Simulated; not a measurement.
## Molecular dynamics of CaP$_{2}$H$_{2}$O$_{7}$

Input file:

```yaml
crystal:
  lattice:
    - [3.784835, -4.108631, 0.0]
    - [3.784835, 4.108631, 0.0]
    - [-1.860405, 0.0, 9.826332]
  atoms:
    - { symbol: Ca, position: [0.05094125, 0.00402781, 0.01075792] }
    - { symbol: Ca, position: [-0.00400055, -0.02852271, 0.48885099] }
    - { symbol: H, position: [0.10626459, 0.46278499, 0.36121233] }
    - { symbol: H, position: [0.57753562, 0.85143042, 0.13362584] }
    - { symbol: H, position: [0.87593575, 0.40566789, 0.65580498] }
    - { symbol: H, position: [0.45743507, 0.11041654, 0.85037809] }
    - { symbol: P, position: [0.77008038, 0.50845658, 0.21079321] }
    - { symbol: P, position: [0.45998693, 0.18169513, 0.29511674] }
    - { symbol: P, position: [0.18861976, 0.49181531, 0.79862125] }
    - { symbol: P, position: [0.54452277, 0.81369085, 0.69994364] }
    - { symbol: O, position: [0.73931234, 0.72128503, 0.12781357] }
    - { symbol: O, position: [0.21244524, 0.22830113, 0.34695634] }
    - { symbol: O, position: [0.24045024, 0.31452348, 0.8954712] }
    - { symbol: O, position: [0.78713349, 0.80636393, 0.65515124] }
    - { symbol: O, position: [0.98224597, 0.58795634, 0.34397816] }
    - { symbol: O, position: [0.44493152, 0.01856736, 0.14842682] }
    - { symbol: O, position: [0.03840534, 0.33935597, 0.66100808] }
    - { symbol: O, position: [0.57837899, 0.99569786, 0.85303731] }
    - { symbol: O, position: [0.84429333, 0.29878468, 0.12099748] }
    - { symbol: O, position: [0.66472796, 0.14699682, 0.39533588] }
    - { symbol: O, position: [0.11907215, 0.72157731, 0.86067956] }
    - { symbol: O, position: [0.34537439, 0.87398064, 0.59762516] }
    - { symbol: O, position: [0.51287037, 0.47381006, 0.26249375] }
    - { symbol: O, position: [0.44291393, 0.55325793, 0.72327761] }
basis:
  ecutwfc: 420.0
kpoints:
  mp_grid: { grid: [2, 2, 1] }
hamiltonian:
  xc: pbe
  dispersion: d3bj
scf:
  occupations: { method: fermi_dirac, width: 0.05 }
  lower_state_search: "off"
  max_iter: 75
md:
  timestep: 3.0
  n_steps: 130
  ensemble: nvt_langevin
  temperature: 1170.0
  initial_velocities: maxwell_boltzmann
  seed: 846831
  friction: 0.01
```

Launched with:

```bash
$ dft run input.yaml --threads 1 --pin off --max-ram 3072MiB --backend cpu --events-out ev --progress --plain --runs-dir out
```

It goes on from the last frame of an earlier run, with new velocities.

Output, in part (step lines):

```
md step     0: t =     0.00 fs  T =  1121.3 K  F+E_penalty+E_count = -14681.42927247 eV  E_kin = 3.478387 eV  (9 SCF iters)
[... lines left out ...]
```

The steps, from the saved trajectory:

```
time (fs)       T (K)  potential energy less start (eV)
      0.0        1121                             0.000
      6.0        3015                             4.571
     12.0        2413                             5.148
     18.0        9984                            13.032
     24.0       39025                            11.469
     30.0       31723                            13.462
     36.0       29217                            18.813
     42.0       34045                            22.667
     48.0       82733                            34.626
     54.0      102042                            22.088
     60.0       96257                            24.108
     66.0       69039                            23.917
     72.0       54609                            36.693
     78.0       77890                            33.878
     84.0       72848                            39.429
     90.0       73429                            36.319
     96.0      149484                            53.996
    102.0      256467                            62.483
    108.0      251008                            59.119
    114.0      471545                            61.662
    120.0      308405                            76.040
    126.0      768465                            59.824
    132.0     3453390                           190.177
    138.0     4860746                           251.926
    144.0     4027746                           111.368
    150.0     4041487                           128.796
    156.0     4078514                            86.518
    162.0     3805704                           110.091
    168.0     4412621                           160.599
    174.0     4679228                           122.022
    180.0     5621363                           251.620
    186.0     6926501                           206.804
    192.0     6367435                           208.941
    198.0     8966555                           129.835
    204.0    17986342                           646.575
    210.0    30372361                           238.296
    216.0   376134642                          2907.100
    222.0  1191337949                          1821.362
    228.0  1168831514                           994.441
    234.0  1033267822                           141.464
    240.0   901191886                           233.146
    246.0   856364138                           352.401
    252.0   767722441                           150.492
```

The run was cut off at its time limit. The temperature shot up to 1.3e+09 K, far beyond the bath's, so the integration failed: the time step of 3 fs is too long for the fastest motions that this run met, and the later frames carry no physical meaning.

Mean squared displacements from the first frame to the last, about the centre of mass: Ca 4891.95 Å², H 748820.94 Å², P 21972.10 Å², O 332320.41 Å².

Last frame:

```xyz
24
Lattice="3.7848 -4.1086 0.0000 3.7848 4.1086 0.0000 -1.8604 0.0000 9.8263" Properties=species:S:1:pos:R:3
Ca -73.929 36.724 51.422
Ca -9.866 -6.022 15.734
H -240.647 456.308 -945.945
H -117.643 160.265 -701.979
H -363.718 -805.705 -496.811
H 347.795 255.560 -260.403
P 185.327 27.675 -12.017
P -29.967 -37.698 -33.897
P -17.368 2.970 21.117
P -152.572 158.274 -18.247
O -8.310 -98.736 -70.916
O -97.359 -66.969 -73.436
O -43.206 -1.425 -5.889
O 54.440 62.474 93.006
O 102.007 96.936 71.486
O 422.095 -358.449 -91.808
O -21.494 83.595 -11.697
O -1431.337 111.263 122.245
O -205.756 -158.552 73.533
O -93.011 -59.006 37.963
O -37.608 12.582 13.418
O 235.792 -26.583 190.832
O 59.650 122.737 13.150
O 1391.977 -104.013 -175.472
```

Run time: 29 min on 1 thread of Arm Neoverse V1, on a shared host, peak memory 0.58 GiB.
